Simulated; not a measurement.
Task: a single point in a Gaussian basis of Al₂FH₅NSb, SMILES [F][Al]([AlH2])[NH][SbH2], with the DFT code, driven from Python. Give the script and its output. Level of theory: PBE0, def2-SVP basis, multiplicity 1.

```xyz
10

F     0.5674   -2.8293    0.8654
Al    0.1320   -1.2113    0.0706
Al    1.9539    0.3177   -0.6070
N    -1.6074   -0.7575   -0.3465
Sb   -2.2247    0.9794    0.6536
H     1.6541    1.7126   -1.3250
H     3.5283   -0.0801   -0.2783
H    -1.6801   -0.5406   -1.3718
H    -1.4374    0.4963    2.2068
H    -0.8030    1.8616    0.1352
```

`energy.py`:
```python
"""Single point of Al2FH5NSb."""

from dataclasses import dataclass
from pathlib import Path
import json

import dft as az
from ase import Atoms
import numpy as np


@dataclass(frozen=True)
class RunConfig:
    basis: str = "def2-SVP"
    xc: str = "pbe0"


opts = RunConfig()


def main() -> None:
    atoms = Atoms(["F", "Al", "Al", "N", "Sb", "H", "H", "H", "H", "H"], positions=[
        (0.5674, -2.8293, 0.8654),
        (0.132, -1.2113, 0.0706),
        (1.9539, 0.3177, -0.607),
        (-1.6074, -0.7575, -0.3465),
        (-2.2247, 0.9794, 0.6536),
        (1.6541, 1.7126, -1.325),
        (3.5283, -0.0801, -0.2783),
        (-1.6801, -0.5406, -1.3718),
        (-1.4374, 0.4963, 2.2068),
        (-0.803, 1.8616, 0.1352),
    ])
    al2fh5nsb = az.Crystal.molecule_from_ase(atoms)

    calculation = (
        al2fh5nsb.calculation()
        .basis(gaussian=opts.basis)
        .functional(opts.xc)
        .forces()
        .orbitals()
    )
    print(calculation.to_yaml())
    res = calculation.run(runs_dir="runs")
    r = res.report

    print(f"E = {r['free_energy_ev']:.6f} eV = {r['free_energy_ev'] / 27.211386246:.7f} Ha")
    print("converged:", r["converged"], " doubts:", r["published_state_doubts"] or "none")

    field = r["mean_field"]
    print("<S^2> =", round(abs(field["state"]["spin_squared"]), 4), " all-electron relativity setting:", field["relativity"])
    print("passes:", field["passes"])
    if "symmetry" in field:
        print("occupied orbitals by irrep:", field["symmetry"]["occupied"])

    symbols = [site.symbol for site in al2fh5nsb.cartesian_sites]
    print("forces (eV/A)")
    for symbol, f in zip(symbols, r["forces_ev_ang"]):
        print(f"  {symbol:2s} {f[0]:9.4f} {f[1]:9.4f} {f[2]:9.4f}")

    charges = r["charge_distribution"]
    print("dipole moment", round(4.803205 * float(np.linalg.norm(charges["dipole_moment_e_ang"])), 3), "D")
    print("Mulliken:", [(s, round(q, 3)) for s, q in zip(symbols, charges["mulliken_charges_e"])])

    lines = Path(r["orbitals_path"]).read_text().splitlines()
    field_of = lambda key: [line.split("=")[1].strip() for line in lines if line.startswith(key)]
    orbitals = [(27.211386 * float(e), s, float(n)) for e, s, n in zip(field_of("Ene="), field_of("Spin="), field_of("Occup="))]
    homo = max(e for e, _, n in orbitals if n > 0.5)
    lumo = min(e for e, _, n in orbitals if n < 0.5)
    for e, spin, n in sorted(orbitals):
        if homo - 6 < e < lumo + 5:
            print(f"{spin:6s} {e:10.3f} eV  occupation {n:.0f}")
    with open("al2fh5nsb.json", "w") as handle:
        json.dump({k: r[k] for k in ("free_energy_ev", "reference_energy_ev", "n_occupied", "n_virtual")}, handle, indent=1)


if __name__ == "__main__":
    main()
```

Output of `python energy.py`:
```text
crystal:
  periodic: [false, false, false]
  atoms:
    - { symbol: F, position_ang: [0.5674, -2.8293, 0.8654] }
    - { symbol: Al, position_ang: [0.132, -1.2113, 0.0706] }
    - { symbol: Al, position_ang: [1.9539, 0.3177, -0.607] }
    - { symbol: "N", position_ang: [-1.6074, -0.7575, -0.3465] }
    - { symbol: Sb, position_ang: [-2.2247, 0.9794, 0.6536] }
    - { symbol: H, position_ang: [1.6541, 1.7126, -1.325] }
    - { symbol: H, position_ang: [3.5283, -0.0801, -0.2783] }
    - { symbol: H, position_ang: [-1.6801, -0.5406, -1.3718] }
    - { symbol: H, position_ang: [-1.4374, 0.4963, 2.2068] }
    - { symbol: H, position_ang: [-0.803, 1.8616, 0.1352] }
basis:
  gaussian:
    orbitals: def2-SVP
hamiltonian:
  xc: pbe0
output:
  orbitals: {}
  forces: true

E = -24002.595539 eV = -882.0791165 Ha
converged: True  doubts: none
<S^2> = 0.0  all-electron relativity setting: none
passes: {'evaluations': 17, 'products': 13}
occupied orbitals by irrep: [{'A': 35}, {'A': 35}]
forces (eV/A)
  F    -0.9552    2.9738   -1.3737
  Al   -0.4008   -3.0936    1.2547
  Al    1.3759    0.2945    0.1393
  N     0.4479    0.0914   -0.5674
  Sb    0.7264   -0.5672    0.3013
  H     0.0131   -0.0521   -0.0675
  H    -0.6410    0.2380   -0.1978
  H    -0.1379   -0.2898    1.0252
  H    -0.2899    0.2219   -0.8523
  H    -0.1385    0.1831    0.3383
dipole moment 3.669 D
Mulliken: [('F', -0.445), ('Al', 0.632), ('Al', 0.305), ('N', -0.651), ('Sb', 0.418), ('H', -0.139), ('H', -0.142), ('H', 0.166), ('H', -0.07), ('H', -0.073)]
Alpha     -12.445 eV  occupation 2
Alpha     -11.765 eV  occupation 2
Alpha     -11.055 eV  occupation 2
Alpha     -10.247 eV  occupation 2
Alpha      -9.933 eV  occupation 2
Alpha      -9.910 eV  occupation 2
Alpha      -9.868 eV  occupation 2
Alpha      -8.527 eV  occupation 2
Alpha      -8.186 eV  occupation 2
Alpha      -7.770 eV  occupation 2
Alpha      -6.801 eV  occupation 2
Alpha      -2.813 eV  occupation 0
Alpha      -1.301 eV  occupation 0
Alpha      -0.808 eV  occupation 0
Alpha       0.056 eV  occupation 0
Alpha       0.261 eV  occupation 0
Alpha       0.943 eV  occupation 0
Alpha       1.028 eV  occupation 0
Alpha       1.591 eV  occupation 0
```

`al2fh5nsb.json`, as written:
```json
{
 "free_energy_ev": -24002.595539241545,
 "reference_energy_ev": -24002.595539241545,
 "n_occupied": [
  35,
  35
 ],
 "n_virtual": [
  80,
  80
 ]
}
```

What to keep in mind:
- These settings explore the input space; basis and method may be short of convergence.
- The geometry is a force-field or estimated start, not a minimum of this method, and the basis set is short of its limit.
- def2 sets replace the cores of elements past krypton by effective core potentials.
- Alpha marks a spatial orbital of a restricted run, filled by both spins.
- Levels such as HOMO and LUMO are orbital energies: with these approximate functionals they aren't the ionisation energy and electron affinity, and their gap isn't the fundamental gap.
- Timing: 4.4 s on 1 thread of Intel(R) Xeon(R) 6975P-C (Granite Rapids), on a shared host, peak memory 0.35 GiB.

(A comment or docstring line of the script was reworded after the run, the code is as it ran; lines on the test bed's own set-up are left out of the output.)
